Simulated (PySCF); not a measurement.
# C₃H₅B: spin-spin couplings and electronic excitations at several levels of theory

How much do the spin-spin couplings and electronic excitations of C₃H₅B (`BC1=CC1`) depend on the level of theory, and what does each level cost?

The runs use PySCF 2.14.0, with density-fitted response routines of our own; the level of theory stands in each step. All values are computed, except where a source is named. Atoms count from 0, in the outputs and in this text.

### Step 1. Starting geometry

9 atoms, charge 0, multiplicity 1; geometry from: GFN2-xTB. The atoms were then displaced at random by about 0.01 Å, so the start is not that level's minimum.

Bonds of the start (Å): B0–C1 1.52, C1–C2 1.33, C2–C3 1.47, C3–C1 1.50, B0–H4 1.18, B0–H5 1.14, C2–H6 1.05, C3–H7 1.09, C3–H8 1.11.

### Step 2. Relaxing the molecule at PBE0-D3(BJ)/def2-SVP

Job settings and geometry (Å):

```
{"job": {"xc": "PBE0", "basis": "def2-SVP", "d3": "d3bj", "grid": 1, "shake": 0.01, "kind": "geom"}, "charge": 0, "multiplicity": 1}
B      1.680840     0.211150     0.000900
C      0.156860     0.226990    -0.022080
C     -1.065010     0.746140    -0.009600
C     -1.007520    -0.723500    -0.047180
H      2.253140     0.885590    -0.778310
H      2.224720    -0.424910     0.771030
H     -1.651930     1.592640     0.180810
H     -1.215300    -1.234640    -0.983430
H     -1.317990    -1.296610     0.854130
```

Command:

```bash
$ OMP_NUM_THREADS=1 python probes_run.py task.json out
```

One launch serves the whole session: the jobs run in the order shown.

Output:

```text
step   0  E = -141.77516881  max force = 0.040324
step   1  E = -141.78022970  max force = 0.009011
step   2  E = -141.78080480  max force = 0.004946
step   3  E = -141.78098439  max force = 0.005630
step   4  E = -141.78109009  max force = 0.004118
step   5  E = -141.78116519  max force = 0.001814
step   6  E = -141.78118922  max force = 0.001101
step   7  E = -141.78120251  max force = 0.000879
step   8  E = -141.78120857  max force = 0.000547
step   9  E = -141.78121327  max force = 0.000614
step  10  E = -141.78121673  max force = 0.000608
step  11  E = -141.78121925  max force = 0.000442
optimisation converged
```

Wall time 18 s (1 thread of Arm Neoverse V2, shared host); peak memory 0.34 GiB.

Along the way:

```tsv
step	energy from step 0 (eV)	largest force component (eV/Å)
0	0.0000	2.0735
1	-0.1377	0.4634
2	-0.1534	0.2543
3	-0.1582	0.2895
4	-0.1611	0.2118
5	-0.1632	0.0933
6	-0.1638	0.0566
7	-0.1642	0.0452
8	-0.1644	0.0281
9	-0.1645	0.0316
10	-0.1646	0.0313
11	-0.1646	0.0227
```

Distances of close pairs at the start and the end, largest changes first:

```tsv
bond	before (Å)	after (Å)	change (Å)
B0–H5	1.137	1.209	+0.072
C1–C3	1.503	1.551	+0.048
C2–H6	1.048	1.088	+0.041
B0–H4	1.179	1.209	+0.030
C1–C2	1.328	1.309	-0.019
B0–C1	1.524	1.508	-0.016
C3–H7	1.087	1.099	+0.013
C3–H8	1.112	1.102	-0.010
```

The next job starts from the end point, and lists it.

```tsv
at the end point	value
point group (found at 0.08 Å tolerance)	C1
rotational constants (GHz, main isotopes)	21.811, 6.566, 5.408
dipole moment (D)	0.82
```

### Step 3. J couplings: B3LYP/def2-TZVP

Job settings and geometry (Å):

```
{"job": {"kind": "j", "xc": "B3LYP", "basis": "def2-TZVP"}, "charge": 0, "multiplicity": 1}
B      1.620299     0.334862    -0.250784
C      0.125452     0.297196    -0.054084
C     -1.086421     0.676856     0.263239
C     -0.997180    -0.769353     0.034175
H      2.126931     0.992867    -1.129078
H      2.317120    -0.348581     0.463023
H     -1.687931     1.475314     0.693519
H     -1.325096    -1.201649    -0.921886
H     -1.034874    -1.477123     0.878346
```

Method: B3LYP/def2-TZVP indirect spin-spin coupling, non-relativistic, gas phase.

Output:

```text
coarse grid: 7448 points
cycle   1  E = -142.1003219348  dE =  3.833e-01  |g| = 3.049e-01  |ddm| = 2.241e+00
cycle   2  E = -142.0886524992  dE =  1.167e-02  |g| = 3.754e-01  |ddm| = 6.338e-01
cycle   3  E = -142.1257830372  dE = -3.713e-02  |g| = 6.574e-02  |ddm| = 3.980e-01
cycle   4  E = -142.1264361661  dE = -6.531e-04  |g| = 3.986e-02  |ddm| = 6.044e-02
cycle   5  E = -142.1267955897  dE = -3.594e-04  |g| = 1.127e-02  |ddm| = 3.238e-02
cycle   6  E = -142.1268348667  dE = -3.928e-05  |g| = 2.186e-03  |ddm| = 1.040e-02
cycle   7  E = -142.1268361098  dE = -1.243e-06  |g| = 7.846e-04  |ddm| = 2.240e-03
final grid: 71696 points
cycle   8  E = -142.1225224468  dE = -2.417e-05  |g| = 4.184e-03  |ddm| = 4.037e-02
cycle   9  E = -142.1225191789  dE =  3.268e-06  |g| = 5.375e-03  |ddm| = 8.190e-03
cycle  10  E = -142.1225269463  dE = -7.767e-06  |g| = 5.463e-04  |ddm| = 4.254e-03
cycle  11  E = -142.1225269870  dE = -4.068e-08  |g| = 4.119e-04  |ddm| = 7.102e-04
cycle  12  E = -142.1225270313  dE = -4.429e-08  |g| = 6.501e-05  |ddm| = 3.151e-04
cycle  13  E = -142.1225270323  dE = -9.815e-10  |g| = 1.835e-05  |ddm| = 6.094e-05
converged SCF energy = -142.1225270323

Indirect spin-spin couplings (Hz)
  i      j    bonds     total        FC       PSO       DSO        SD
  0 B    1 C    1     95.427    97.496    -2.602     0.179     0.354
  0 B    2 C    2      1.640     1.770     0.082    -0.162    -0.050
  0 B    3 C    2     -0.251     0.354    -0.542    -0.088     0.026
  0 B    4 H    1    138.259   138.799    -1.311     0.334     0.437
  0 B    5 H    1    138.073   138.621    -1.303     0.348     0.407
  0 B    6 H    3      0.936     0.999     0.410    -0.519     0.047
  0 B    7 H    3     -0.570    -0.527     0.193    -0.335     0.099
  0 B    8 H    3     -0.848    -0.550     0.069    -0.332    -0.035
  1 C    2 C    1     61.049    62.833    -6.008     0.133     4.091
  1 C    3 C    1     -6.487    -6.415    -0.173     0.132    -0.032
  1 C    4 H    2      5.765     6.240    -0.370    -0.110     0.005
  1 C    5 H    2      2.116     2.625    -0.383    -0.088    -0.039
  1 C    6 H    2      6.719     7.186     0.085    -0.835     0.284
  1 C    7 H    2      0.867     1.062     0.287    -0.323    -0.159
  1 C    8 H    2     -0.465    -0.333     0.428    -0.386    -0.174
  2 C    3 C    1     15.767    18.674    -2.443     0.131    -0.596
  2 C    4 H    3      3.170     3.149     0.265    -0.306     0.063
  2 C    5 H    3      8.015     7.662     0.429    -0.370     0.295
  2 C    6 H    1    234.150   233.863    -0.812     0.706     0.393
  2 C    7 H    2      0.522     0.902     0.018    -0.465     0.067
  2 C    8 H    2     -3.052    -2.651     0.221    -0.459    -0.163
  3 C    4 H    3      1.361     1.548     0.087    -0.298     0.025
  3 C    5 H    3      0.259     0.368     0.003    -0.134     0.022
  3 C    6 H    2      3.570     3.501     0.446    -0.708     0.330
  3 C    7 H    1    180.421   178.885     0.782     0.677     0.078
  3 C    8 H    1    163.876   162.337     0.820     0.672     0.047
  4 H    5 H    2     -2.645    -2.300     1.422    -2.033     0.266
  4 H    6 H    4     -2.181    -1.955     0.827    -1.044    -0.010
  4 H    8 H    4      0.467     0.799     0.958    -1.305     0.014
  5 H    6 H    4     -2.513    -2.250     1.015    -1.276    -0.001
  5 H    7 H    4      0.472     0.693     0.754    -0.955    -0.020
  5 H    8 H    4      1.162     1.224     0.121    -0.182    -0.002
  6 H    7 H    3     -0.646     0.026     1.802    -2.374    -0.100
  6 H    8 H    3     -0.593    -0.125     1.519    -1.932    -0.054
  7 H    8 H    2      7.811     7.808     2.731    -3.016     0.288
```

It took 14 s on 1 thread of Arm Neoverse V2, shared host; peak memory 0.62 GiB.

The basis is not made for couplings: without tight functions at the nuclei these values are rough.

A choice of the couplings up to four bonds, sorted by the number of bonds, with means over like pairs; isotopes 11B, 13C, 1H:

```tsv
pair	bonds	J (Hz)	Fermi contact (Hz)
C2–H6	1	234.2	233.9
C3–H7	1	172.1	170.6
B0–H4	1	138.2	138.7
B0–C1	1	95.4	97.5
C1–C2	1	61.0	62.8
C2–C3	1	15.8	18.7
C1–C3	1	-6.5	-6.4
H7–H8	2	7.8	7.8
C1–H6	2	6.7	7.2
C1–H4	2	3.9	4.4
C3–H6	2	3.6	3.5
H4–H5	2	-2.6	-2.3
B0–C2	2	1.6	1.8
C2–H7	2	-1.3	-0.9
C2–H4	3	5.6	5.4
H4–H6	4	-2.3	-2.1
```

Quadrupole couplings from the field gradients of the same density:

```tsv
atom	isotope	eQq/h (MHz)	η
B0	11B	5.582	0.03
```

### Step 4. Spin-spin couplings: B3LYP/cc-pVTZ

Same as in step 3 but for these lines:

```diff
@@ -1,2 +1,2 @@
-{"job": {"kind": "j", "xc": "B3LYP", "basis": "def2-TZVP"}, "charge": 0, "multiplicity": 1}
+{"job": {"kind": "j", "xc": "B3LYP", "basis": "cc-pVTZ"}, "charge": 0, "multiplicity": 1}
 B      1.620299     0.334862    -0.250784
```

Method: B3LYP/cc-pVTZ indirect spin-spin coupling, non-relativistic, gas phase.

Output:

```text
coarse grid: 7448 points
cycle   1  E = -142.0932820959  dE =  3.829e-01  |g| = 3.035e-01  |ddm| = 6.550e+00
cycle   2  E = -142.0822146750  dE =  1.107e-02  |g| = 3.732e-01  |ddm| = 1.339e+00
cycle   3  E = -142.1186432107  dE = -3.643e-02  |g| = 6.584e-02  |ddm| = 7.298e-01
cycle   4  E = -142.1193169351  dE = -6.737e-04  |g| = 3.861e-02  |ddm| = 1.350e-01
cycle   5  E = -142.1196515352  dE = -3.346e-04  |g| = 1.120e-02  |ddm| = 6.696e-02
cycle   6  E = -142.1196900306  dE = -3.850e-05  |g| = 2.224e-03  |ddm| = 2.346e-02
cycle   7  E = -142.1196913113  dE = -1.281e-06  |g| = 7.867e-04  |ddm| = 4.543e-03
final grid: 71696 points
cycle   8  E = -142.1205098133  dE = -3.235e-05  |g| = 4.294e-03  |ddm| = 6.279e-02
cycle   9  E = -142.1205062270  dE =  3.586e-06  |g| = 5.580e-03  |ddm| = 1.858e-02
cycle  10  E = -142.1205145522  dE = -8.325e-06  |g| = 5.615e-04  |ddm| = 1.030e-02
cycle  11  E = -142.1205145894  dE = -3.723e-08  |g| = 4.451e-04  |ddm| = 1.451e-03
cycle  12  E = -142.1205146405  dE = -5.109e-08  |g| = 6.774e-05  |ddm| = 6.482e-04
cycle  13  E = -142.1205146416  dE = -1.024e-09  |g| = 2.187e-05  |ddm| = 1.444e-04
cycle  14  E = -142.1205146417  dE = -1.153e-10  |g| = 6.444e-06  |ddm| = 4.092e-05
converged SCF energy = -142.1205146417

Indirect spin-spin couplings (Hz)
  i      j    bonds     total        FC       PSO       DSO        SD
  0 B    1 C    1     88.262    90.328    -2.603     0.180     0.358
  0 B    2 C    2      3.356     3.474     0.099    -0.161    -0.056
  0 B    3 C    2     -0.305     0.297    -0.537    -0.088     0.023
  0 B    4 H    1    138.786   139.055    -1.219     0.311     0.639
  0 B    5 H    1    138.203   138.473    -1.212     0.326     0.617
  0 B    6 H    3      0.737     0.769     0.435    -0.520     0.053
  0 B    7 H    3     -1.011    -0.983     0.207    -0.335     0.100
  0 B    8 H    3     -0.847    -0.564     0.083    -0.332    -0.034
  1 C    2 C    1     89.420    91.386    -6.143     0.137     4.040
  1 C    3 C    1     -4.072    -4.038    -0.142     0.134    -0.026
  1 C    4 H    2      3.925     4.406    -0.363    -0.114    -0.004
  1 C    5 H    2      1.044     1.564    -0.378    -0.092    -0.050
  1 C    6 H    2      6.178     6.580     0.121    -0.837     0.315
  1 C    7 H    2      0.172     0.369     0.303    -0.326    -0.175
  1 C    8 H    2     -0.927    -0.791     0.447    -0.388    -0.195
  2 C    3 C    1     17.304    20.197    -2.451     0.133    -0.574
  2 C    4 H    3      1.998     1.959     0.274    -0.306     0.071
  2 C    5 H    3      6.819     6.440     0.442    -0.369     0.307
  2 C    6 H    1    229.756   229.211    -0.601     0.672     0.474
  2 C    7 H    2      1.046     1.419     0.044    -0.467     0.050
  2 C    8 H    2     -2.720    -2.332     0.250    -0.460    -0.177
  3 C    4 H    3      1.386     1.562     0.100    -0.299     0.023
  3 C    5 H    3      0.302     0.402     0.012    -0.134     0.022
  3 C    6 H    2      2.635     2.526     0.491    -0.709     0.328
  3 C    7 H    1    170.628   168.840     0.779     0.652     0.357
  3 C    8 H    1    154.906   153.121     0.827     0.646     0.312
  4 H    5 H    2     -3.158    -2.903     1.534    -2.058     0.269
  4 H    6 H    4     -2.068    -1.898     0.886    -1.049    -0.008
  4 H    7 H    4      0.230     0.375     0.608    -0.752    -0.001
  4 H    8 H    4      0.543     0.809     1.028    -1.310     0.017
  5 H    6 H    4     -2.442    -2.247     1.087    -1.282     0.000
  5 H    7 H    4      0.490     0.666     0.803    -0.961    -0.019
  5 H    8 H    4      1.263     1.315     0.135    -0.185    -0.003
  6 H    7 H    3     -0.491     0.054     1.945    -2.388    -0.103
  6 H    8 H    3     -0.510    -0.155     1.636    -1.945    -0.046
  7 H    8 H    2      7.867     7.692     2.888    -3.058     0.345
```

It took 19 s on 1 thread of Arm Neoverse V2, shared host; peak memory 0.73 GiB.

This basis has no tight s functions, so the Fermi-contact terms are rough.

In short: J(C2,H6) 229.8 Hz, J(C3,H7) 162.8 Hz, J(B0,H4) 138.5 Hz (means over like pairs).

### Step 5. Indirect couplings: B3LYP/6-31G*

Same as in step 4 but for these lines:

```diff
@@ -1,2 +1,2 @@
-{"job": {"kind": "j", "xc": "B3LYP", "basis": "cc-pVTZ"}, "charge": 0, "multiplicity": 1}
+{"job": {"kind": "j", "xc": "B3LYP", "basis": "6-31G*"}, "charge": 0, "multiplicity": 1}
 B      1.620299     0.334862    -0.250784
```

Method: B3LYP/6-31G* indirect spin-spin coupling, non-relativistic, gas phase.

Output:

```text
coarse grid: 7448 points
cycle   1  E = -142.0699889602  dE =  3.909e-01  |g| = 2.887e-01  |ddm| = 2.798e+00
cycle   2  E = -142.0628549772  dE =  7.134e-03  |g| = 3.408e-01  |ddm| = 7.283e-01
cycle   3  E = -142.0944751389  dE = -3.162e-02  |g| = 6.329e-02  |ddm| = 4.544e-01
cycle   4  E = -142.0951957305  dE = -7.206e-04  |g| = 3.264e-02  |ddm| = 7.182e-02
cycle   5  E = -142.0954578331  dE = -2.621e-04  |g| = 8.845e-03  |ddm| = 3.732e-02
cycle   6  E = -142.0954830021  dE = -2.517e-05  |g| = 2.047e-03  |ddm| = 1.120e-02
cycle   7  E = -142.0954841039  dE = -1.102e-06  |g| = 6.241e-04  |ddm| = 2.664e-03
final grid: 71696 points
cycle   8  E = -142.0667026456  dE = -8.848e-06  |g| = 3.999e-03  |ddm| = 1.462e-02
cycle   9  E = -142.0666999691  dE =  2.676e-06  |g| = 5.095e-03  |ddm| = 1.062e-02
cycle  10  E = -142.0667073663  dE = -7.397e-06  |g| = 5.318e-04  |ddm| = 5.839e-03
cycle  11  E = -142.0667074340  dE = -6.765e-08  |g| = 2.653e-04  |ddm| = 7.715e-04
cycle  12  E = -142.0667074520  dE = -1.804e-08  |g| = 4.307e-05  |ddm| = 2.391e-04
cycle  13  E = -142.0667074525  dE = -4.603e-10  |g| = 1.566e-05  |ddm| = 5.466e-05
converged SCF energy = -142.0667074525

Indirect spin-spin couplings (Hz)
  i      j    bonds     total        FC       PSO       DSO        SD
  0 B    1 C    1    103.435   105.238    -2.291     0.181     0.308
  0 B    2 C    2      2.921     3.054     0.067    -0.162    -0.038
  0 B    3 C    2      0.578     1.093    -0.447    -0.087     0.019
  0 B    4 H    1    152.195   152.768    -1.438     0.382     0.483
  0 B    5 H    1    151.029   151.601    -1.431     0.396     0.463
  0 B    6 H    3      0.993     1.151     0.313    -0.515     0.043
  0 B    7 H    3      0.534     0.647     0.136    -0.332     0.082
  0 B    8 H    3     -0.954    -0.618     0.028    -0.329    -0.034
  1 C    2 C    1     66.116    68.380    -5.978     0.144     3.571
  1 C    3 C    1      3.794     3.707     0.002     0.140    -0.054
  1 C    4 H    2      2.429     2.934    -0.399    -0.106    -0.001
  1 C    5 H    2     -0.928    -0.399    -0.402    -0.082    -0.045
  1 C    6 H    2      2.027     2.975    -0.230    -0.821     0.102
  1 C    7 H    2      2.147     2.385     0.207    -0.311    -0.134
  1 C    8 H    2      0.349     0.546     0.332    -0.374    -0.155
  2 C    3 C    1     27.472    29.790    -2.000     0.137    -0.456
  2 C    4 H    3      5.560     5.612     0.203    -0.304     0.050
  2 C    5 H    3      9.861     9.620     0.358    -0.367     0.250
  2 C    6 H    1    223.601   223.222    -0.984     0.766     0.596
  2 C    7 H    2     -1.970    -1.511    -0.054    -0.455     0.050
  2 C    8 H    2     -3.348    -2.882     0.126    -0.448    -0.144
  3 C    4 H    3      0.851     1.070     0.052    -0.295     0.024
  3 C    5 H    3     -0.097     0.018    -0.006    -0.131     0.022
  3 C    6 H    2      3.135     3.259     0.300    -0.696     0.271
  3 C    7 H    1    186.251   184.777     0.436     0.715     0.323
  3 C    8 H    1    171.498   170.028     0.468     0.711     0.291
  4 H    5 H    2     -4.652    -3.660     0.783    -1.963     0.188
  4 H    6 H    4     -2.588    -2.111     0.574    -1.030    -0.022
  4 H    8 H    4      0.281     0.884     0.675    -1.291     0.014
  5 H    6 H    4     -3.048    -2.500     0.723    -1.262    -0.010
  5 H    8 H    4      1.191     1.350     0.011    -0.173     0.003
  6 H    7 H    3     -1.302    -0.102     1.259    -2.343    -0.115
  6 H    8 H    3     -1.217    -0.268     1.024    -1.903    -0.070
  7 H    8 H    2      5.137     6.082     1.741    -2.923     0.237
```

Run time: 4.9 s. Hardware: 1 thread of Arm Neoverse V2, shared host; peak memory 0.45 GiB.

The basis is not made for couplings: without tight functions at the nuclei these values are rough.

In short: J(C2,H6) 223.6 Hz, J(C3,H7) 178.9 Hz, J(B0,H4) 151.6 Hz (means over like pairs).

### Step 6. Ultraviolet spectrum: HF/def2-SVPD

Same as in step 5 but for these lines:

```diff
@@ -1,2 +1,2 @@
-{"job": {"kind": "j", "xc": "B3LYP", "basis": "6-31G*"}, "charge": 0, "multiplicity": 1}
+{"job": {"kind": "uv", "xc": "HF", "basis": "def2-SVPD", "ip": true}, "charge": 0, "multiplicity": 1}
 B      1.620299     0.334862    -0.250784
```

Method: TDDFT HF/def2-SVPD, vertical, gas phase, core orbitals frozen in the response.

Output:

```text
final grid: 71696 points
cycle   1  E = -140.9321282559  dE =  8.023e-01  |g| = 3.448e-01  |ddm| = 3.982e+00
cycle   2  E = -140.9805642232  dE = -4.844e-02  |g| = 1.085e-01  |ddm| = 7.323e-01
cycle   3  E = -140.9846543720  dE = -4.090e-03  |g| = 4.673e-02  |ddm| = 3.632e-01
cycle   4  E = -140.9853850396  dE = -7.307e-04  |g| = 1.004e-02  |ddm| = 1.089e-01
cycle   5  E = -140.9854239816  dE = -3.894e-05  |g| = 3.081e-03  |ddm| = 2.683e-02
cycle   6  E = -140.9854306228  dE = -6.641e-06  |g| = 1.338e-03  |ddm| = 1.064e-02
cycle   7  E = -140.9854321300  dE = -1.507e-06  |g| = 4.521e-04  |ddm| = 5.900e-03
cycle   8  E = -140.9854323695  dE = -2.395e-07  |g| = 1.526e-04  |ddm| = 2.945e-03
cycle   9  E = -140.9854323979  dE = -2.838e-08  |g| = 6.684e-05  |ddm| = 8.193e-04
cycle  10  E = -140.9854324032  dE = -5.321e-09  |g| = 2.709e-05  |ddm| = 3.389e-04
cycle  11  E = -140.9854324041  dE = -8.627e-10  |g| = 6.081e-06  |ddm| = 1.749e-04
converged SCF energy = -140.9854324041

Static polarisability (au): isotropic 48.189, principal 36.957 45.210 62.400

Singlet excitations
state   eV       nm        f      main configurations
  1   5.1640    240.1   0.08279   H->L 0.84
  2   6.1009    203.2   0.05534   H-1->L 0.71, H-1->L+3 0.09
  3   6.9372    178.7   0.06614   H->L+4 0.38, H->L+3 0.20, H->L+5 0.11
  4   7.2433    171.2   0.01737   H-2->L 0.61
  5   7.3869    167.8   0.00879   H-3->L 0.37, H-1->L+4 0.15
  6   7.4936    165.5   0.00169   H->L+1 0.60, H->L+2 0.25
  7   8.2030    151.1   0.08559   H->L+2 0.17, H-1->L+4 0.13, H->L+4 0.09
  8   8.3044    149.3   0.04056   H->L+2 0.26, H->L+3 0.22
  9   8.6004    144.2   0.02559   H->L+3 0.35, H->L+5 0.25, H->L+2 0.15
 10   8.9970    137.8   0.03815   H-1->L+1 0.60, H-1->L+2 0.21

Triplet excitations (Tamm-Dancoff, eV): 3.1096 5.2184 5.4773 6.4410
Vertical ionisation energy (delta-SCF) = 8.3855 eV
```

Wall time 2.5 s (1 thread of Arm Neoverse V2, shared host); peak memory 0.45 GiB.

Frontier orbitals and where they lie:

```tsv
orbital	eV	atoms
HOMO−3	-14.06	B0 29 %, C1 19 %, H4 18 %
HOMO−2	-13.30	B0 22 %, C2 21 %, C1 19 %
HOMO−1	-11.21	C3 36 %, C1 26 %, C2 16 %
HOMO	-9.66	C1 30 %, C2 30 %, C3 16 %
LUMO	1.66	B0 42 %, C1 14 %, C2 10 %
LUMO+1	2.19	B0 73 %, C2 6 %, H5 5 %
LUMO+2	3.17	C2 37 %, H6 21 %, C3 12 %
```

With each of the 10 states as a Gaussian band of 0.4 eV half-width at 1/e, the curve within the window shown has maxima at 240 nm (ε 3,400), 203 nm (ε 2,300), 177 nm (ε 3,300), 149 nm (ε 5,600) L/(mol cm). Beyond the last state computed it falls off for lack of states. The curve at chosen wavelengths:

```csv
nm,ε (L/mol/cm)
133,935
139,2404
144,3940
150,5558
155,3573
161,1347
166,1578
172,2798
177,3266
183,2554
188,1798
194,1771
199,2164
205,2231
210,1837
216,1402
221,1486
227,2150
232,2845
238,3337
243,3257
249,2664
254,1985
260,1221
265,740
271,367
```

Ground-state properties from the same run:

```tsv
property	computed
dipole moment (D)	0.66
polarisability (Å³)	7.14
HOMO–LUMO gap (eV)	11.32
−ε(HOMO) (eV)	9.66
```

### Step 7. TDDFT and polarisability: LDA/def2-SVPD

Same as in step 6 but for these lines:

```diff
@@ -1,2 +1,2 @@
-{"job": {"kind": "uv", "xc": "HF", "basis": "def2-SVPD", "ip": true}, "charge": 0, "multiplicity": 1}
+{"job": {"kind": "uv", "xc": "LDA", "basis": "def2-SVPD", "ip": true}, "charge": 0, "multiplicity": 1}
 B      1.620299     0.334862    -0.250784
```

Level: TDDFT LDA/def2-SVPD, vertical, gas phase, core orbitals frozen in the response.

Output:

```text
coarse grid: 7448 points
cycle   1  E = -140.4904568564  dE =  2.644e-01  |g| = 3.604e-01  |ddm| = 5.274e+00
cycle   2  E = -140.4306424858  dE =  5.981e-02  |g| = 5.896e-01  |ddm| = 1.366e+00
cycle   3  E = -140.5281331354  dE = -9.749e-02  |g| = 1.198e-01  |ddm| = 8.573e-01
cycle   4  E = -140.5310987012  dE = -2.966e-03  |g| = 5.709e-02  |ddm| = 2.294e-01
cycle   5  E = -140.5317784711  dE = -6.798e-04  |g| = 2.633e-02  |ddm| = 1.033e-01
cycle   6  E = -140.5320184614  dE = -2.400e-04  |g| = 4.763e-03  |ddm| = 4.350e-02
cycle   7  E = -140.5320243368  dE = -5.875e-06  |g| = 1.988e-03  |ddm| = 1.013e-02
final grid: 71696 points
cycle   8  E = -140.5759173137  dE = -2.173e-05  |g| = 4.265e-03  |ddm| = 6.429e-02
cycle   9  E = -140.5759056739  dE =  1.164e-05  |g| = 7.761e-03  |ddm| = 1.754e-02
cycle  10  E = -140.5759224125  dE = -1.674e-05  |g| = 5.257e-04  |ddm| = 1.114e-02
cycle  11  E = -140.5759224273  dE = -1.473e-08  |g| = 4.721e-04  |ddm| = 1.201e-03
cycle  12  E = -140.5759224858  dE = -5.855e-08  |g| = 8.920e-05  |ddm| = 5.877e-04
cycle  13  E = -140.5759224880  dE = -2.204e-09  |g| = 3.696e-05  |ddm| = 1.606e-04
cycle  14  E = -140.5759224884  dE = -3.903e-10  |g| = 2.570e-06  |ddm| = 5.710e-05
converged SCF energy = -140.5759224884

Static polarisability (au): isotropic 54.109, principal 39.683 48.498 74.147

Singlet excitations
state   eV       nm        f      main configurations
  1   3.5799    346.3   0.02694   H->L 0.93
  2   4.6797    264.9   0.05254   H-1->L 0.93
  3   5.4914    225.8   0.00274   H-2->L 0.94
  4   6.1032    203.1   0.01692   H->L+1 0.51, H-3->L 0.43
  5   6.2505    198.4   0.06708   H-3->L 0.37, H->L+1 0.29, H-1->L+1 0.25
  6   6.6361    186.8   0.02769   H->L+2 0.81, H-1->L+1 0.13
  7   6.6616    186.1   0.16494   H-1->L+1 0.57, H->L+2 0.18, H-3->L 0.12
  8   7.2608    170.8   0.00584   H->L+3 0.96
  9   7.3356    169.0   0.01200   H-4->L 0.96
 10   7.4086    167.4   0.01777   H->L+4 0.96

Triplet excitations (Tamm-Dancoff, eV): 2.9546 3.9611 4.7809 5.0211
Vertical ionisation energy (delta-SCF) = 9.5425 eV
Vertical electron affinity (delta-SCF) = 0.2819 eV
```

Run time: 21 s. Hardware: 1 thread of Arm Neoverse V2, shared host; peak memory 0.45 GiB.

In short: HOMO -6.33 eV, LUMO -3.14 eV; lowest singlet 3.58 eV.

[end of part 1 of 2]
